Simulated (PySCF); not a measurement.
# SrC⁻ at other levels of theory, part 2 of 3

PySCF 2.14.0; each run moves one setting of the base script, with the edits that it forces.

## Step 5: Population analysis

Run 3 changes step after the SCF: mp2 → analyze.

File input.py:

```python
from pyscf import gto, scf

mol = gto.M(
    atom='Sr 0 0 0; C 0 0 2.268',
    basis='ano-rcc-vdzp',
    charge=-1,
    spin=1,
    verbose=4,
)
mf = scf.UHF(mol)
mf = mf.sfx2c1e()
mf.kernel()
mf.analyze()
print('orbital energies (hartree):', [e[max(0, n-3):n+3].round(4) for e, n in zip(mf.mo_energy, mol.nelec)])
```

Launch:

```
$ OMP_NUM_THREADS=1 python input.py
```

What it wrote:

```text
[... 40 set-up lines left out, the same as in an earlier log ...]
init E= -3214.81467047165
[... the frontier-level lines of each cycle are left out ...]

cycle= 1 E= -3214.84508884362  delta_E= -0.0304  |g|= 0.215  |ddm|= 1.58
cycle= 2 E= -3214.87621550593  delta_E= -0.0311  |g|= 0.223  |ddm|= 0.853
cycle= 3 E= -3214.91765502835  delta_E= -0.0414  |g|= 0.0492  |ddm|= 0.301
cycle= 4 E= -3214.92674729048  delta_E= -0.00909  |g|= 0.0171  |ddm|= 0.251
cycle= 5 E= -3214.92844675332  delta_E= -0.0017  |g|= 0.00681  |ddm|= 0.137
cycle= 6 E= -3214.92869520193  delta_E= -0.000248  |g|= 0.00279  |ddm|= 0.0603
cycle= 7 E= -3214.92873316431  delta_E= -3.8e-05  |g|= 0.00143  |ddm|= 0.0252
cycle= 8 E= -3214.92874178738  delta_E= -8.62e-06  |g|= 0.000793  |ddm|= 0.0114
cycle= 9 E= -3214.92874423551  delta_E= -2.45e-06  |g|= 0.00053  |ddm|= 0.00363
cycle= 10 E= -3214.92874597575  delta_E= -1.74e-06  |g|= 0.000313  |ddm|= 0.00402
cycle= 11 E= -3214.92874695952  delta_E= -9.84e-07  |g|= 0.000141  |ddm|= 0.00439
cycle= 12 E= -3214.9287471864  delta_E= -2.27e-07  |g|= 5.68e-05  |ddm|= 0.00232
cycle= 13 E= -3214.92874721707  delta_E= -3.07e-08  |g|= 2.39e-05  |ddm|= 0.000822
cycle= 14 E= -3214.92874722216  delta_E= -5.09e-09  |g|= 1.43e-05  |ddm|= 0.00031
cycle= 15 E= -3214.92874722462  delta_E= -2.45e-09  |g|= 8.25e-06  |ddm|= 0.0003
cycle= 16 E= -3214.92874722546  delta_E= -8.43e-10  |g|= 5.6e-06  |ddm|= 0.000182
Extra cycle  E= -3214.92874722566  delta_E= -1.98e-10  |g|= 4.58e-06  |ddm|= 5.35e-05
converged SCF energy = -3214.92874722566  <S^2> = 0.76378123  2S+1 = 2.0137341
**** SCF Summaries ****
Total Energy =                       -3214.928747225656934
Nuclear Repulsion Energy =              53.197709034285722
One-electron Energy =                -4561.788845477160066
Two-electron Energy =                 1293.662389217217651
Two-electron Coulomb Energy =         1402.978521986900887
DFT Exchange-Correlation Energy =     -109.316132769683236
**** MO energy ****
                             alpha | beta                alpha | beta
MO #1   energy= -595.018356213759  | -595.018348110435  occ= 1 | 1
MO #2   energy= -82.9166729231816  | -82.9166262856889  occ= 1 | 1
MO #3   energy= -73.4625157920555  | -73.4623515033426  occ= 1 | 1
MO #4   energy= -73.4622643381675  | -73.4623308038182  occ= 1 | 1
MO #5   energy= -73.4622041370925  | -73.46231286514    occ= 1 | 1
MO #6   energy= -13.7662973976901  | -13.7662372432102  occ= 1 | 1
MO #7   energy= -11.0838668500422  | -11.0642320933226  occ= 1 | 1
MO #8   energy= -10.6172410189021  | -10.6168978913902  occ= 1 | 1
MO #9   energy= -10.6163935511352  | -10.6165111521031  occ= 1 | 1
MO #10  energy= -10.6160885608178  | -10.6163659714838  occ= 1 | 1
MO #11  energy= -5.40010781885991  | -5.40004828343434  occ= 1 | 1
MO #12  energy= -5.39996128906097  | -5.39989561550704  occ= 1 | 1
MO #13  energy= -5.39990341084685  | -5.39956649268304  occ= 1 | 1
MO #14  energy= -5.39925903027021  | -5.39944370911594  occ= 1 | 1
MO #15  energy= -5.39905139678982  | -5.3992432537613   occ= 1 | 1
MO #16  energy= -1.76435788378711  | -1.76403387342002  occ= 1 | 1
MO #17  energy= -0.926434791344355 | -0.923982343656985 occ= 1 | 1
MO #18  energy= -0.916040183289222 | -0.913501565738011 occ= 1 | 1
MO #19  energy= -0.912913384568235 | -0.913437774382897 occ= 1 | 1
MO #20  energy= -0.54877368765623  | -0.435861160931379 occ= 1 | 1
MO #21  energy= -0.19242627193618  | -0.090506510336428 occ= 1 | 1
MO #22  energy= -0.124470906244355 | -0.00818225012825136 occ= 1 | 1
MO #23  energy= -0.00854820218079921 | 0.183122655139217  occ= 1 | 0
MO #24  energy= 0.19296235857347   | 0.201768846512668  occ= 0 | 0
MO #25  energy= 0.199795955065512  | 0.219568935971565  occ= 0 | 0
MO #26  energy= 0.215310548200685  | 0.265159657454166  occ= 0 | 0
MO #27  energy= 0.243941126089333  | 0.32644302300796   occ= 0 | 0
MO #28  energy= 0.354108866405065  | 0.356919539896645  occ= 0 | 0
MO #29  energy= 0.626208036184533  | 0.637510272792745  occ= 0 | 0
MO #30  energy= 0.634753996613467  | 0.640211731990578  occ= 0 | 0
MO #31  energy= 0.639578735457284  | 0.640223404013588  occ= 0 | 0
MO #32  energy= 0.639655633090138  | 0.656109223208959  occ= 0 | 0
MO #33  energy= 0.654386465151059  | 0.661456269046601  occ= 0 | 0
MO #34  energy= 0.761532813962454  | 0.766493687263661  occ= 0 | 0
MO #35  energy= 0.766324150060388  | 0.767181078040988  occ= 0 | 0
MO #36  energy= 0.914024217939186  | 0.940985392243521  occ= 0 | 0
MO #37  energy= 0.923396362090724  | 0.965876991808101  occ= 0 | 0
MO #38  energy= 0.957214460040969  | 0.986940514665026  occ= 0 | 0
MO #39  energy= 0.967196522563739  | 1.05109107699967   occ= 0 | 0
MO #40  energy= 1.2017530194126    | 1.2227393166742    occ= 0 | 0
MO #41  energy= 1.39607033084523   | 1.48072324635306   occ= 0 | 0
MO #42  energy= 1.39775126213644   | 1.48223164649638   occ= 0 | 0
MO #43  energy= 1.47862180297365   | 1.53004420862613   occ= 0 | 0
MO #44  energy= 1.51887028700854   | 1.55621424466217   occ= 0 | 0
MO #45  energy= 1.90407530103291   | 1.93153021041461   occ= 0 | 0

To work with the spin densities directly, `use mulliken_meta_spin()` only printing them here.

 ** Mulliken spin pop alpha/beta on meta-lowdin orthogonal AOs **
 ** Mulliken Spin Density (per AO)  **
spin_pop of  0 Sr 1s        0.00000
spin_pop of  0 Sr 2s        0.00000
spin_pop of  0 Sr 3s        0.00000
spin_pop of  0 Sr 4s       -0.00000
spin_pop of  0 Sr 5s        0.01199
spin_pop of  0 Sr 6s       -0.00222
spin_pop of  0 Sr 2px       0.00000
spin_pop of  0 Sr 2py       0.00000
spin_pop of  0 Sr 2pz      -0.00000
spin_pop of  0 Sr 3px      -0.00000
spin_pop of  0 Sr 3py       0.00000
spin_pop of  0 Sr 3pz       0.00000
spin_pop of  0 Sr 4px       0.00003
spin_pop of  0 Sr 4py       0.00001
spin_pop of  0 Sr 4pz      -0.00021
spin_pop of  0 Sr 5px       0.00180
spin_pop of  0 Sr 5py      -0.01170
spin_pop of  0 Sr 5pz      -0.02034
spin_pop of  0 Sr 6px      -0.00000
spin_pop of  0 Sr 6py      -0.00002
spin_pop of  0 Sr 6pz      -0.00060
spin_pop of  0 Sr 3dxy     -0.00000
spin_pop of  0 Sr 3dyz      0.00000
spin_pop of  0 Sr 3dz^2     0.00000
spin_pop of  0 Sr 3dxz     -0.00000
spin_pop of  0 Sr 3dx2-y2   -0.00000
spin_pop of  0 Sr 4dxy     -0.00000
spin_pop of  0 Sr 4dyz     -0.00050
spin_pop of  0 Sr 4dz^2    -0.00173
spin_pop of  0 Sr 4dxz      0.00394
spin_pop of  0 Sr 4dx2-y2   -0.00000
spin_pop of  1 C 1s       -0.00000
spin_pop of  1 C 2s        0.01017
spin_pop of  1 C 3s       -0.00492
spin_pop of  1 C 2px       0.80581
spin_pop of  1 C 2py       0.19199
spin_pop of  1 C 2pz       0.00903
spin_pop of  1 C 3px       0.01305
spin_pop of  1 C 3py      -0.00490
spin_pop of  1 C 3pz      -0.00030
spin_pop of  1 C 3dxy     -0.00016
spin_pop of  1 C 3dyz     -0.00023
spin_pop of  1 C 3dz^2    -0.00059
spin_pop of  1 C 3dxz      0.00073
spin_pop of  1 C 3dx2-y2   -0.00012
 ** Mulliken Spin Density (per atom)  **
spin density of  0 Sr =     -0.01956
spin density of  1 C =      1.01956
 ** Mulliken pop alpha/beta on meta-lowdin orthogonal AOs **
 ** Mulliken pop       alpha | beta **
pop of  0 Sr 1s        1.00000 | 1.00000
pop of  0 Sr 2s        1.00000 | 1.00000
pop of  0 Sr 3s        1.00000 | 1.00000
pop of  0 Sr 4s        0.99997 | 0.99997
pop of  0 Sr 5s        0.89407 | 0.88208
pop of  0 Sr 6s        0.01313 | 0.01535
pop of  0 Sr 2px       1.00000 | 1.00000
pop of  0 Sr 2py       1.00000 | 1.00000
pop of  0 Sr 2pz       1.00000 | 1.00000
pop of  0 Sr 3px       1.00000 | 1.00000
pop of  0 Sr 3py       1.00000 | 1.00000
pop of  0 Sr 3pz       1.00000 | 1.00000
pop of  0 Sr 4px       0.99998 | 0.99995
pop of  0 Sr 4py       0.99998 | 0.99998
pop of  0 Sr 4pz       0.99882 | 0.99903
pop of  0 Sr 5px       0.00730 | 0.00549
pop of  0 Sr 5py       0.01423 | 0.02593
pop of  0 Sr 5pz       0.05733 | 0.07767
pop of  0 Sr 6px       0.00001 | 0.00001
pop of  0 Sr 6py       0.00000 | 0.00003
pop of  0 Sr 6pz       0.00258 | 0.00318
pop of  0 Sr 3dxy      1.00000 | 1.00000
pop of  0 Sr 3dyz      1.00000 | 1.00000
pop of  0 Sr 3dz^2     1.00000 | 1.00000
pop of  0 Sr 3dxz      1.00000 | 1.00000
pop of  0 Sr 3dx2-y2    1.00000 | 1.00000
pop of  0 Sr 4dxy      0.00000 | 0.00000
pop of  0 Sr 4dyz      0.00690 | 0.00740
pop of  0 Sr 4dz^2     0.00181 | 0.00355
pop of  0 Sr 4dxz      0.00552 | 0.00158
pop of  0 Sr 4dx2-y2    0.00000 | 0.00000
pop of  1 C 1s        1.00000 | 1.00000
pop of  1 C 2s        0.98739 | 0.97723
pop of  1 C 3s        0.02092 | 0.02584
pop of  1 C 2px       0.96672 | 0.16091
pop of  1 C 2py       0.95242 | 0.76043
pop of  1 C 2pz       0.02289 | 0.01386
pop of  1 C 3px       0.01945 | 0.00640
pop of  1 C 3py       0.02534 | 0.03025
pop of  1 C 3pz       0.00028 | 0.00058
pop of  1 C 3dxy      0.00039 | 0.00055
pop of  1 C 3dyz      0.00111 | 0.00135
pop of  1 C 3dz^2     0.00013 | 0.00072
pop of  1 C 3dxz      0.00102 | 0.00029
pop of  1 C 3dx2-y2    0.00028 | 0.00040
In total            23.00000 | 22.00000
 ** Mulliken atomic charges   ( Nelec_alpha | Nelec_beta ) **
charge of  0Sr =     -0.02285  (    19.00164     19.02121 )
charge of  1C =     -0.97715  (     3.99836      2.97879 )
Dipole moment(X, Y, Z, Debye): -0.00000,  0.00000,  0.16873
orbital energies (hartree): [array([-0.1924, -0.1245, -0.0085,  0.193 ,  0.1998,  0.2153]), array([-0.4359, -0.0905, -0.0082,  0.1831,  0.2018,  0.2196])]
```

Run time: 4 s. Hardware: 1 thread of Arm Neoverse V1, shared host.

This run: E(SCF) = -3214.928747 Eh (no change), ⟨S²⟩ = 0.764.

## Step 6: MP2

Run 4 changes frozen orbitals: 10 → none.

File input.py:

```python
from pyscf import gto, scf, mp

mol = gto.M(
    atom='Sr 0 0 0; C 0 0 2.268',
    basis='ano-rcc-vdzp',
    charge=-1,
    spin=1,
    verbose=4,
)
mf = scf.UHF(mol)
mf = mf.sfx2c1e()
mf.kernel()
mp.MP2(mf).kernel()
mf.dip_moment()
print('orbital energies (hartree):', [e[max(0, n-3):n+3].round(4) for e, n in zip(mf.mo_energy, mol.nelec)])
```

Launch:

```
$ OMP_NUM_THREADS=1 python input.py
```

What it wrote:

```text
[... 40 set-up lines left out, the same as in an earlier log ...]
init E= -3214.81467047165
[... the frontier-level lines of each cycle are left out ...]

cycle= 1 E= -3214.84508884362  delta_E= -0.0304  |g|= 0.215  |ddm|= 1.58
cycle= 2 E= -3214.87621550593  delta_E= -0.0311  |g|= 0.223  |ddm|= 0.853
cycle= 3 E= -3214.91765502835  delta_E= -0.0414  |g|= 0.0492  |ddm|= 0.301
cycle= 4 E= -3214.92674729048  delta_E= -0.00909  |g|= 0.0171  |ddm|= 0.251
cycle= 5 E= -3214.92844675332  delta_E= -0.0017  |g|= 0.00681  |ddm|= 0.137
cycle= 6 E= -3214.92869520193  delta_E= -0.000248  |g|= 0.00279  |ddm|= 0.0603
cycle= 7 E= -3214.92873316431  delta_E= -3.8e-05  |g|= 0.00143  |ddm|= 0.0252
cycle= 8 E= -3214.92874178738  delta_E= -8.62e-06  |g|= 0.000793  |ddm|= 0.0114
cycle= 9 E= -3214.92874423551  delta_E= -2.45e-06  |g|= 0.00053  |ddm|= 0.00363
cycle= 10 E= -3214.92874597575  delta_E= -1.74e-06  |g|= 0.000313  |ddm|= 0.00402
cycle= 11 E= -3214.92874695952  delta_E= -9.84e-07  |g|= 0.000141  |ddm|= 0.00439
cycle= 12 E= -3214.9287471864  delta_E= -2.27e-07  |g|= 5.68e-05  |ddm|= 0.00232
cycle= 13 E= -3214.92874721707  delta_E= -3.07e-08  |g|= 2.39e-05  |ddm|= 0.000822
cycle= 14 E= -3214.92874722216  delta_E= -5.09e-09  |g|= 1.43e-05  |ddm|= 0.00031
cycle= 15 E= -3214.92874722462  delta_E= -2.45e-09  |g|= 8.25e-06  |ddm|= 0.0003
cycle= 16 E= -3214.92874722546  delta_E= -8.43e-10  |g|= 5.6e-06  |ddm|= 0.000182
Extra cycle  E= -3214.92874722566  delta_E= -1.98e-10  |g|= 4.58e-06  |ddm|= 5.35e-05
converged SCF energy = -3214.92874722566  <S^2> = 0.76378123  2S+1 = 2.0137341

******** <class 'pyscf.mp.ump2.UMP2'> ********
nocc = (np.int64(23), np.int64(22)), nmo = (45, 45)
E(UMP2) = -3215.19428207566  E_corr = -0.265534849999822
E(SCS-UMP2) = -3215.18392228427  E_corr = -0.255175058614065
E_corr(same-spin) = -0.0732308785219861
E_corr(oppo-spin) = -0.192303971477836
Dipole moment(X, Y, Z, Debye): -0.00000,  0.00000,  0.16873
orbital energies (hartree): [array([-0.1924, -0.1245, -0.0085,  0.193 ,  0.1998,  0.2153]), array([-0.4359, -0.0905, -0.0082,  0.1831,  0.2018,  0.2196])]
```

Run time: 4.1 s. Hardware: 1 thread of Arm Neoverse V1, shared host.

Outcome: E(SCF) = -3214.928747 Eh (no change), E(MP2) − E(SCF) = -0.26553 Eh, ⟨S²⟩ = 0.764.

[end of part 2 of 3]
